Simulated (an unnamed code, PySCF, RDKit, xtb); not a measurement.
# Isomers of C5H8OSi, a sample narrowed down

Which of a sample of isomers of C5H8OSi is the most stable in the gas at 298.15 K, and what are its properties? The sample is small against all isomers, and the most stable one of this formula need not be in it.

The funnel: GFN2-xTB relaxations, single points with a density functional, relaxations at B3LYP-D3(BJ)/def2-SVP, harmonic vibrations (at GFN2-xTB), and a last energy at a higher level. All values are calculated.

## 1. Candidates

Isomers were taken from a list of plausible structures; this is a sample, not all of them. That gives 14 candidates.

```csv
label,SMILES,spin
c011,C#C[SiH2]O/C=C\C,singlet
c013,C=CCC([SiH3])=C=O,singlet
c015,C=C1C=C(C)[SiH2]O1,singlet
c059,C#C[Si@H](C=C)OC,singlet
c093,C#CC(=C)O[SiH2]C,singlet
c101,C=CC#C[SiH2]OC,singlet
c169,C#C/C=C\CO[SiH3],singlet
c179,O=CC=C1C[SiH2]C1,singlet
c202,C#C[Si@@H]1CCCO1,singlet
c269,C=CC[SiH2]C=C=O,singlet
c294,O=C1C=CCC[SiH2]1,singlet
c699,C=C[Si@@H]1C[C@@H]1C=O,singlet
c732,C[SiH2]c1ccco1,singlet
c937,C#C[Si@@H]1C[C@@H]1OC,singlet
```

Candidates are built by distance geometry, with a force field where one applies, in up to four conformers (letters a to d).

## 2. First filter: tight binding

All 29 starts are relaxed the same way. One of them, c011a (taken from a list of plausible isomers, embedded by distance geometry and MMFF94), in full:

start.xyz reads:

```xyz
15
c011a
C     -2.739371    -0.589872    -1.780092
C     -2.056521    -0.125640    -0.796748
C      1.365386    -0.014567    -0.215409
C      2.639564     0.210105    -0.572379
C      3.314375     1.504807    -0.690308
O      0.511891     0.960953     0.102590
Si    -1.049652     0.639554     0.516397
H     -3.297790    -1.009977    -2.512344
H     -1.062498    -0.226602     1.708584
H     -1.715730     1.925426     0.985190
H      0.948066    -1.048535    -0.195850
H      3.295157    -0.662443    -0.821740
H      4.185239     1.565698    -0.001154
H      3.674821     1.698005    -1.676316
H      2.641035     2.347207    -0.405560
```

The run is started by

```sh
xtb start.xyz --gfn 2 --opt
```

The program printed (excerpt; [...] marks lines left out):

```text
* xtb version 6.7.1
[...]
          :  # basis functions                  42          :
[...]
          :  # electrons                        38          :
[...]
          :  Hamiltonian                  GFN2-xTB          :
[...]
          :  net charge                          0          :
          :  unpaired electrons                  0          :
[...]
   *** convergence criteria satisfied after 13 iterations ***
[...]
   *** GEOMETRY OPTIMIZATION CONVERGED AFTER 11 ITERATIONS ***
[...]
   *** convergence criteria satisfied after 3 iterations ***
[...]
         ::                     SUMMARY                     ::
         :::::::::::::::::::::::::::::::::::::::::::::::::::::
         :: total energy             -20.526232219599 Eh    ::
         :: gradient norm              0.000657608434 Eh/a0 ::
         :: HOMO-LUMO gap              4.591931846369 eV    ::
         ::.................................................::
         :: SCC energy               -20.873262809291 Eh    ::
         :: -> isotropic ES            0.031828386417 Eh    ::
         :: -> anisotropic ES          0.002229007052 Eh    ::
         :: -> anisotropic XC          0.013607718476 Eh    ::
         :: -> dispersion             -0.009497621361 Eh    ::
         :: repulsion energy           0.347030589692 Eh    ::
         :: add. restraining           0.000000000000 Eh    ::
         :: total charge              -0.000000000000 e     ::
         :::::::::::::::::::::::::::::::::::::::::::::::::::::
[...]
        19        2.0000           -0.3774120             -10.2699 (HOMO)
        20                         -0.2086616              -5.6780 (LUMO)
[...]
          | TOTAL ENERGY              -20.526232219599 Eh   |
          | GRADIENT NORM               0.000657608434 Eh/α |
          | HOMO-LUMO GAP               4.591931846369 eV   |
           -------------------------------------------------
[...]
```

## 3. What the search left

29 of the 29 relaxations converged. 29 distinct structures remain, the lowest 22 here:

```csv
label,start,SMILES after,spin,energy (kcal/mol)
c015a,drawn,C=C1C=C(C)[SiH2]O1,singlet,0.0
c732a,drawn,C[SiH2]c1ccco1,singlet,19.6
c202a,drawn,C#C[Si@@H]1CCCO1,singlet,27.0
c169a,drawn,C#C/C=C\CO[SiH3],singlet,35.6
c093b,drawn,C#CC(=C)O[SiH2]C,singlet,36.1
c093a,drawn,C#CC(=C)O[SiH2]C,singlet,36.5
c169b,drawn,C#C/C=C\CO[SiH3],singlet,37.0
c011a,drawn,C#C[SiH2]O/C=C\C,singlet,37.8
c011b,drawn,C#C[SiH2]O/C=C\C,singlet,38.1
c101a,drawn,C=CC#C[SiH2]OC,singlet,38.4
c294a,drawn,O=C1C=CCC[SiH2]1,singlet,38.5
c101b,drawn,C=CC#C[SiH2]OC,singlet,39.0
c013a,drawn,C=CCC([SiH3])=C=O,singlet,45.0
c013b,drawn,C=CCC([SiH3])=C=O,singlet,45.2
c179b,drawn,O=CC=C1C[SiH2]C1,singlet,49.4
c179a,drawn,O=CC=C1C[SiH2]C1,singlet,49.7
c269a,drawn,C=CC[SiH2]C=C=O,singlet,49.9
c269c,drawn,C=CC[SiH2]C=C=O,singlet,50.0
c269d,drawn,C=CC[SiH2]C=C=O,singlet,50.2
c269b,drawn,C=CC[SiH2]C=C=O,singlet,50.2
c059c,drawn,C#C[Si@H](C=C)OC,singlet,56.2
c059a,drawn,C#C[Si@H](C=C)OC,singlet,56.9
```

## 4. Second filter: single points

A choice of the minima (the low ones first, few conformers of a pattern, up to a cap) and the lowest that fell apart get a single point at r2SCAN-D4/def2-SVP on the tight-binding geometry, and one at HF/STO-3G for comparison. The lowest singlets are also tried as triplets at the same geometry (label ending in t). The first, c015a:

input.yaml reads:

```yaml
crystal:
  periodic: [false, false, false]
  atoms:
    - {symbol: C, position_ang: [-0.752874, 0.585896, -2.982878]}
    - {symbol: C, position_ang: [0.068716, 0.727576, -1.944823]}
    - {symbol: C, position_ang: [0.381719, -0.287644, -0.952994]}
    - {symbol: C, position_ang: [1.243860, 0.097254, -0.001945]}
    - {symbol: C, position_ang: [1.723218, -0.752109, 1.120768]}
    - {symbol: O, position_ang: [0.722748, 1.906741, -1.714348]}
    - {symbol: Si, position_ang: [1.698067, 1.887985, -0.387920]}
    - {symbol: H, position_ang: [-0.927426, 1.393359, -3.670101]}
    - {symbol: H, position_ang: [-1.263164, -0.342203, -3.158325]}
    - {symbol: H, position_ang: [-0.077782, -1.260712, -1.029658]}
    - {symbol: H, position_ang: [1.463157, -0.293438, 2.074459]}
    - {symbol: H, position_ang: [2.809052, -0.838540, 1.087106]}
    - {symbol: H, position_ang: [1.288141, -1.749212, 1.078766]}
    - {symbol: H, position_ang: [3.079412, 2.097293, -0.809847]}
    - {symbol: H, position_ang: [1.211097, 2.872082, 0.573188]}
basis:
  gaussian:
    orbitals: def2-SVP
magnetization:
  spin_polarized: false
hamiltonian:
  xc: r2scan
  dispersion: d4
scf:
  lower_state_search: "off"
```

The run is started by

```sh
dft run input.yaml --threads 4 --pin off --max-ram 7830MiB --events-out events.jsonl --progress --plain --runs-dir runs
```

The program printed (excerpt; [...] marks lines left out):

```text
Warning: RAYON_NUM_THREADS=4 ignored (pool sized by the plan → 4); use --threads N
Functional definition: r2SCAN
  name "r2SCAN"
[...]
1593 factors; their error is unknown
[...]
mean field -15227.10289209 eV, -559.5857099834 hartree, gradient 2.0e-6 eV, S^2 0.000000; 0 other end points of the search recorded, 0 dependent functions left out
reference -15227.10290403 eV, -559.5857104219 hartree; 30, 30 occupied and 112, 112 virtual orbitals, 1593 factors
Total energy: -15227.20392843 eV, -559.5894230004 hartree
Checks for a lower state left out: stability, starts, cluster_reference, orbital_swaps, neighbouring_geometries, increment
```

Wall time 0.66 s (4 threads of AMD EPYC 9R45 (Zen 5), shared host); peak memory 0.22 GiB.

Relative energies in kcal/mol, each column from its lowest structure that stays in one piece:

```csv
label,SMILES,spin,GFN2-xTB,HF/STO-3G,r2SCAN-D4/def2-SVP
c015a,C=C1C=C(C)[SiH2]O1,singlet,0.0,13.6,0.0
c732a,C[SiH2]c1ccco1,singlet,19.6,0.0,8.4
c202a,C#C[Si@@H]1CCCO1,singlet,27.0,10.4,19.1
c169a,C#C/C=C\CO[SiH3],singlet,35.6,80.9,56.2
c015at,C=C1C=C(C)[SiH2]O1,triplet,–,–,68.7
c732at,C[SiH2]c1ccco1,triplet,–,–,97.5
c202at,C#C[Si@@H]1CCCO1,triplet,–,–,134.7
```

## 5. Relaxing the best candidates

3 candidates are relaxed at B3LYP-D3(BJ)/def2-SVP (chosen among the lowest in one piece). The first, c015a:

input.yaml, as its differences from that of step 4:

```diff
@@ -1 +1,3 @@
+basis:
+  gaussian: {orbitals: def2-SVP}
 crystal:
@@ -18,11 +20,5 @@
     - {symbol: H, position_ang: [1.211097, 2.872082, 0.573188]}
-basis:
-  gaussian:
-    orbitals: def2-SVP
-magnetization:
-  spin_polarized: false
-hamiltonian:
-  xc: r2scan
-  dispersion: d4
-scf:
-  lower_state_search: "off"
+hamiltonian: {xc: {name: B3LYP}, dispersion: d3bj}
+relax: {f_tol: 0.006}
+magnetization: {spin_polarized: false, initial_magnetization: 0}
+scf: {lower_state_search: "off"}
```

The run is started by

```sh
dft run input.yaml --threads 4 --pin off --max-ram 7830MiB --events-out events.jsonl --progress --plain --runs-dir runs
```

The program printed (excerpt; [...] marks lines left out):

```text
Warning: RAYON_NUM_THREADS=4 ignored (pool sized by the plan → 4); use --threads N
[...]
Functional definition: B3LYP
  name "B3LYP"
[...]
1582 factors; integrals over basis functions are off by at most 4.8e-4 eV
[...]
mean field -15232.70242009 eV, -559.7914888417 hartree, gradient 2.3e-6 eV, S^2 0.000000; 0 other end points of the search recorded, 0 dependent functions left out
[...]
Atom 11 at     2.823749    -0.878517     1.116944 Å, force     0.000072     0.000037    -0.000321 eV/Å
Atom 12 at     1.279315    -1.770124     1.086806 Å, force    -0.000507    -0.000466    -0.000335 eV/Å
Atom 13 at     3.117632     2.141694    -0.749427 Å, force    -0.000706    -0.000310    -0.000722 eV/Å
Atom 14 at     1.272573     2.902665     0.612476 Å, force    -0.000726    -0.000612    -0.000891 eV/Å
Dipole moment:     0.119761    -0.274493     0.315610 e Å
Checks for a lower state left out: stability, starts, cluster_reference, orbital_swaps, neighbouring_geometries, increment
```

Wall time 5.4 s (4 threads of AMD EPYC 9R45 (Zen 5), shared host); peak memory 0.4 GiB.

Energy change by step (eV): 0.0000, -0.1348, -0.1528, -0.1547, -0.1548, -0.1548.

After the run. Bond lengths: C1–C2 1.343 Å, C2–C3 1.472 Å, C3–C4 1.354 Å, C4–C5 1.498 Å, C2–O6 1.372 Å, C4–Si7 1.874 Å, O6–Si7 1.700 Å, C1–H8 1.091 Å, C1–H9 1.090 Å, C3–H10 1.095 Å, C5–H11 1.104 Å, C5–H12 1.104 Å, C5–H13 1.101 Å, Si7–H14 1.490 Å, Si7–H15 1.490 Å. Some angles: C1–C2–C3 125.7°, C1–C2–O6 121.9°, C3–C2–O6 112.4°, C2–C3–C4 117.2°, C3–C4–C5 125.6°, C3–C4–Si7 104.6°, C5–C4–Si7 129.7°, C2–O6–Si7 111.8°, C4–Si7–O6 93.9°, C2–C1–H8 120.8°.

## 6. Ranking at B3LYP-D3(BJ)/def2-SVP

```csv
label,spin,r2SCAN-D4/def2-SVP (kcal/mol),"B3LYP-D3(BJ)/def2-SVP, relaxed (kcal/mol)",time
c015a,singlet,0.0,0.0,5.4 s
c732a,singlet,8.4,11.5,7.8 s
c202a,singlet,19.1,18.9,9.6 s
```

c015a: Bond lengths: C1–C2 1.343 Å, C2–C3 1.472 Å, C3–C4 1.354 Å, C4–C5 1.498 Å, C2–O6 1.372 Å, C4–Si7 1.874 Å, O6–Si7 1.700 Å, C1–H8 1.091 Å, C1–H9 1.090 Å, C3–H10 1.095 Å, C5–H11 1.104 Å, C5–H12 1.104 Å, C5–H13 1.101 Å, Si7–H14 1.490 Å, Si7–H15 1.490 Å. Some angles: C1–C2–C3 125.7°, C1–C2–O6 121.9°, C3–C2–O6 112.4°, C2–C3–C4 117.2°, C3–C4–C5 125.6°, C3–C4–Si7 104.6°, C5–C4–Si7 129.7°, C2–O6–Si7 111.8°, C4–Si7–O6 93.9°, C2–C1–H8 120.8°.

c732a: Bond lengths: C2–C3 1.375 Å, C3–C4 1.433 Å, C4–C5 1.367 Å, C2–O6 1.376 Å, C5–O6 1.352 Å, C1–Si7 1.882 Å, C2–Si7 1.870 Å, C1–H8 1.101 Å, C1–H9 1.102 Å, C1–H10 1.102 Å, Si7–H11 1.494 Å, Si7–H12 1.492 Å, C3–H13 1.088 Å, C4–H14 1.088 Å, C5–H15 1.087 Å. Some angles: C2–C3–C4 107.2°, C3–C2–O6 108.4°, C3–C2–Si7 133.5°, O6–C2–Si7 118.0°, C3–C4–C5 105.8°, C4–C5–O6 110.5°, C2–O6–C5 108.2°, C1–Si7–C2 110.6°, C2–C3–H13 125.8°, C4–C3–H13 127.1°.

c202a: Bond lengths: C1–C2 1.218 Å, C3–C4 1.546 Å, C4–C5 1.539 Å, C5–O6 1.427 Å, C2–Si7 1.837 Å, C3–Si7 1.889 Å, O6–Si7 1.681 Å, C1–H8 1.075 Å, Si7–H9 1.485 Å, C3–H10 1.104 Å, C3–H11 1.099 Å, C4–H12 1.102 Å, C4–H13 1.103 Å, C5–H14 1.107 Å, C5–H15 1.102 Å. Some angles: C1–C2–Si7 178.8°, C3–C4–C5 107.7°, C4–C3–Si7 100.2°, C4–C5–O6 109.1°, C5–O6–Si7 112.8°, C2–Si7–C3 113.2°, C2–Si7–O6 111.1°, C3–Si7–O6 95.8°, C2–C1–H8 179.8°, C3–C4–H12 112.7°.

## 7. Harmonic analysis of the finalists

The lowest few in one piece go on as finalists. In this search the thermal terms come from GFN2-xTB at its own nearest minimum. The first, c015a:

start.xyz reads:

```xyz
15
c015a
C     -0.785230     0.571381    -3.016974
C      0.052325     0.750479    -1.982007
C      0.387660    -0.258392    -0.964294
C      1.256066     0.107582     0.008121
C      1.725849    -0.764305     1.131636
O      0.699585     1.942028    -1.770341
Si     1.693782     1.885684    -0.392011
H     -0.976130     1.377686    -3.726242
H     -1.282734    -0.388797    -3.154527
H     -0.070283    -1.251162    -1.030590
H      1.473782    -0.323575     2.111879
H      2.823749    -0.878517     1.116944
H      1.279315    -1.770124     1.086806
H      3.117632     2.141694    -0.749427
H      1.272573     2.902665     0.612476
```

The run is started by

```sh
xtb start.xyz --gfn 2 --ohess tight
```

The program printed (excerpt; [...] marks lines left out):

```text
[...]
         ::                     SUMMARY                     ::
         :::::::::::::::::::::::::::::::::::::::::::::::::::::
         :: total energy             -20.586413058204 Eh    ::
         :: gradient norm              0.000161618062 Eh/a0 ::
         :: HOMO-LUMO gap              3.312795388760 eV    ::
         ::.................................................::
         :: SCC energy               -20.882585943273 Eh    ::
         :: -> isotropic ES            0.035947309296 Eh    ::
         :: -> anisotropic ES          0.003542652065 Eh    ::
         :: -> anisotropic XC          0.007254222374 Eh    ::
         :: -> dispersion             -0.010874209011 Eh    ::
         :: repulsion energy           0.296172885069 Eh    ::
         :: add. restraining           0.000000000000 Eh    ::
         :: total charge              -0.000000000000 e     ::
         :::::::::::::::::::::::::::::::::::::::::::::::::::::
[...]
          | TOTAL ENERGY              -20.586413058230 Eh   |
          | TOTAL ENTHALPY            -20.465943208574 Eh   |
          | TOTAL FREE ENERGY         -20.506733298788 Eh   |
          | GRADIENT NORM               0.000161323048 Eh/α |
[...]
```

## 8. Thermal terms of the finalists

As xtb prints them, at 298.15 K, with its own treatment of low modes:

```csv
label,SMILES,spin,lowest mode (cm⁻¹),zero-point (kcal/mol),G − E (kcal/mol)
c015a,C=C1C=C(C)[SiH2]O1,singlet,116,70.0,50.0
c732a,C[SiH2]c1ccco1,singlet,19,69.8,49.1
c202a,C#C[Si@@H]1CCCO1,singlet,66,71.9,51.4
```

## 9. Last filter: a higher level

Each finalist gets a single point at CCSD(T)/def2-SVP + MP2/def2-TZVPP - MP2/def2-SVP.

c015a, CCSD(T)/def2-SVP:

input.yaml reads:

```yaml
crystal:
  periodic: [false, false, false]
  atoms:
    - {symbol: C, position_ang: [-0.785230, 0.571381, -3.016974]}
    - {symbol: C, position_ang: [0.052325, 0.750479, -1.982007]}
    - {symbol: C, position_ang: [0.387660, -0.258392, -0.964294]}
    - {symbol: C, position_ang: [1.256066, 0.107582, 0.008121]}
    - {symbol: C, position_ang: [1.725849, -0.764305, 1.131636]}
    - {symbol: O, position_ang: [0.699585, 1.942028, -1.770341]}
    - {symbol: Si, position_ang: [1.693782, 1.885684, -0.392011]}
    - {symbol: H, position_ang: [-0.976130, 1.377686, -3.726242]}
    - {symbol: H, position_ang: [-1.282734, -0.388797, -3.154527]}
    - {symbol: H, position_ang: [-0.070283, -1.251162, -1.030590]}
    - {symbol: H, position_ang: [1.473782, -0.323575, 2.111879]}
    - {symbol: H, position_ang: [2.823749, -0.878517, 1.116944]}
    - {symbol: H, position_ang: [1.279315, -1.770124, 1.086806]}
    - {symbol: H, position_ang: [3.117632, 2.141694, -0.749427]}
    - {symbol: H, position_ang: [1.272573, 2.902665, 0.612476]}
basis:
  gaussian:
    orbitals: def2-SVP
correlation:
  method: ccsd_t
  frozen_orbitals: {O: 1, H: 0, Si: 5, C: 1}
```

The run is started by

```sh
dft run input.yaml --threads 4 --pin off --max-ram 7830MiB --events-out events.jsonl --progress --plain --runs-dir runs
```

The program printed (excerpt; [...] marks lines left out):

```text
Warning: RAYON_NUM_THREADS=4 ignored (pool sized by the plan → 4); use --threads N
Functional definition: HF
  name "HF"
[...]
1438 factors; integrals over basis functions are off by at most 1.4e-3 eV
[...]
mean field -15170.55121758 eV, -557.5074742770 hartree, gradient 1.1e-6 eV, S^2 0.000000; 0 other end points of the search recorded, 0 dependent functions left out; unrestricted orbitals would lower it
11 core orbitals not correlated: weight in the atoms' cores, before any rotation towards them, 1.000 or more for the frozen orbitals, at most 0.000 for the correlated occupied ones
reference -15170.55121758 eV, -557.5074742770 hartree; 19, 19 occupied and 112, 112 virtual orbitals, 1438 factors
second order -25.49570169 eV of doubles, -0.00000000 eV of singles
cycle   1  -26.26503713 eV  change   -7.7e-1 eV  update   1.2e-1
[...]
cycle  10  -27.19433557 eV  change    2.2e-5 eV  update   1.8e-5
perturbative correction -1.00133867 eV, -0.0367985173 hartree
Total energy: -15198.74689182 eV, -558.5436461935 hartree
```

Wall time 6.6 s (4 threads of AMD EPYC 9R45 (Zen 5), shared host); peak memory 1.2 GiB.

## 10. c015a at MP2/def2-TZVPP

input.yaml reads:

```yaml
crystal:
  periodic: [false, false, false]
  atoms:
    - symbol: C
      position_ang: [-0.785230, 0.571381, -3.016974]
    - symbol: C
      position_ang: [0.052325, 0.750479, -1.982007]
    - symbol: C
      position_ang: [0.387660, -0.258392, -0.964294]
    - symbol: C
      position_ang: [1.256066, 0.107582, 0.008121]
    - symbol: C
      position_ang: [1.725849, -0.764305, 1.131636]
    - symbol: O
      position_ang: [0.699585, 1.942028, -1.770341]
    - symbol: Si
      position_ang: [1.693782, 1.885684, -0.392011]
    - symbol: H
      position_ang: [-0.976130, 1.377686, -3.726242]
    - symbol: H
      position_ang: [-1.282734, -0.388797, -3.154527]
    - symbol: H
      position_ang: [-0.070283, -1.251162, -1.030590]
    - symbol: H
      position_ang: [1.473782, -0.323575, 2.111879]
    - symbol: H
      position_ang: [2.823749, -0.878517, 1.116944]
    - symbol: H
      position_ang: [1.279315, -1.770124, 1.086806]
    - symbol: H
      position_ang: [3.117632, 2.141694, -0.749427]
    - symbol: H
      position_ang: [1.272573, 2.902665, 0.612476]
basis:
  gaussian: {orbitals: def2-TZVPP}
total_charge: 0
correlation: {method: mp2, frozen_orbitals: {O: 1, H: 0, Si: 5, C: 1}}
```

The run is started by

```sh
dft run input.yaml --threads 4 --pin off --max-ram 7830MiB --events-out events.jsonl --progress --plain --runs-dir runs
```

The program printed (excerpt; [...] marks lines left out):

```text
Warning: RAYON_NUM_THREADS=4 ignored (pool sized by the plan → 4); use --threads N
[... 2 set-up lines as earlier in the session ...]
[...]
2025 factors; integrals over basis functions are off by at most 1.1e-3 eV
[...]
mean field -15181.77603888 eV, -557.9199788516 hartree, gradient 1.0e-5 eV, S^2 0.000000; 0 other end points of the search recorded, 0 dependent functions left out; unrestricted orbitals would lower it
[...]
11 core orbitals not correlated: weight in the atoms' cores, before any rotation towards them, 1.000 or more for the frozen orbitals, at most 0.000 for the correlated occupied ones
reference -15181.77603888 eV, -557.9199788516 hartree; 19, 19 occupied and 310, 310 virtual orbitals, 2025 factors
second order -31.41841983 eV of doubles, -0.00000000 eV of singles
Total energy: -15213.19445871 eV, -559.0745844841 hartree
```

Wall time 3.3 s (4 threads of AMD EPYC 9R45 (Zen 5), shared host); peak memory 1.2 GiB.

## 11. c732a at CCSD(T)/def2-SVP

input.yaml reads:

```yaml
crystal:
  periodic: [false, false, false]
  atoms:
    - symbol: C
      position_ang: [-1.756999, -0.062129, 0.197163]
    - symbol: C
      position_ang: [1.154314, 0.416310, -0.705731]
    - symbol: C
      position_ang: [1.938785, 1.269438, -1.445501]
    - symbol: C
      position_ang: [3.030348, 1.672299, -0.609411]
    - symbol: C
      position_ang: [2.836417, 1.037541, 0.585456]
    - symbol: O
      position_ang: [1.716019, 0.281217, 0.543215]
    - symbol: Si
      position_ang: [-0.430934, -0.510142, -1.061498]
    - symbol: H
      position_ang: [-2.002001, 1.010226, 0.141767]
    - symbol: H
      position_ang: [-2.679660, -0.640102, 0.028618]
    - symbol: H
      position_ang: [-1.396578, -0.277797, 1.215788]
    - symbol: H
      position_ang: [-0.182439, -1.982545, -1.024067]
    - symbol: H
      position_ang: [-0.834478, -0.127847, -2.446076]
    - symbol: H
      position_ang: [1.753133, 1.573591, -2.473945]
    - symbol: H
      position_ang: [3.847710, 2.344051, -0.862560]
    - symbol: H
      position_ang: [3.389451, 1.026781, 1.521639]
basis:
  gaussian:
    orbitals: def2-SVP
correlation:
  method: ccsd_t
  frozen_orbitals: {O: 1, H: 0, Si: 5, C: 1}
```

The run is started by

```sh
dft run input.yaml --threads 4 --pin off --max-ram 7830MiB --events-out events.jsonl --progress --plain --runs-dir runs
```

The program printed (excerpt; [...] marks lines left out):

```text
Warning: RAYON_NUM_THREADS=4 ignored (pool sized by the plan → 4); use --threads N
[... 2 set-up lines as earlier in the session ...]
[...]
1443 factors; integrals over basis functions are off by at most 1.2e-3 eV
[...]
mean field -15169.83686819 eV, -557.4812224213 hartree, gradient 2.2e-6 eV, S^2 0.000000; 0 other end points of the search recorded, 0 dependent functions left out; unrestricted orbitals would lower it
11 core orbitals not correlated: weight in the atoms' cores, before any rotation towards them, 1.000 or more for the frozen orbitals, at most 0.000 for the correlated occupied ones
reference -15169.83686819 eV, -557.4812224213 hartree; 19, 19 occupied and 112, 112 virtual orbitals, 1443 factors
second order -25.80237352 eV of doubles, -0.00000000 eV of singles
cycle   1  -26.40482539 eV  change   -6.0e-1 eV  update   1.3e-1
[...]
cycle   9  -27.34669169 eV  change   -1.6e-5 eV  update   4.1e-5
perturbative correction -1.03602379 eV, -0.0380731721 hartree
Total energy: -15198.21958367 eV, -558.5242679767 hartree
```

It took 6.6 s on 4 threads of AMD EPYC 9R45 (Zen 5), shared host; peak memory 1.2 GiB.

For c015a, c732a the log finds that unrestricted Hartree-Fock orbitals lie lower, a sign to watch the closed-shell reference there.

(Part 1 of 2 ends here.)
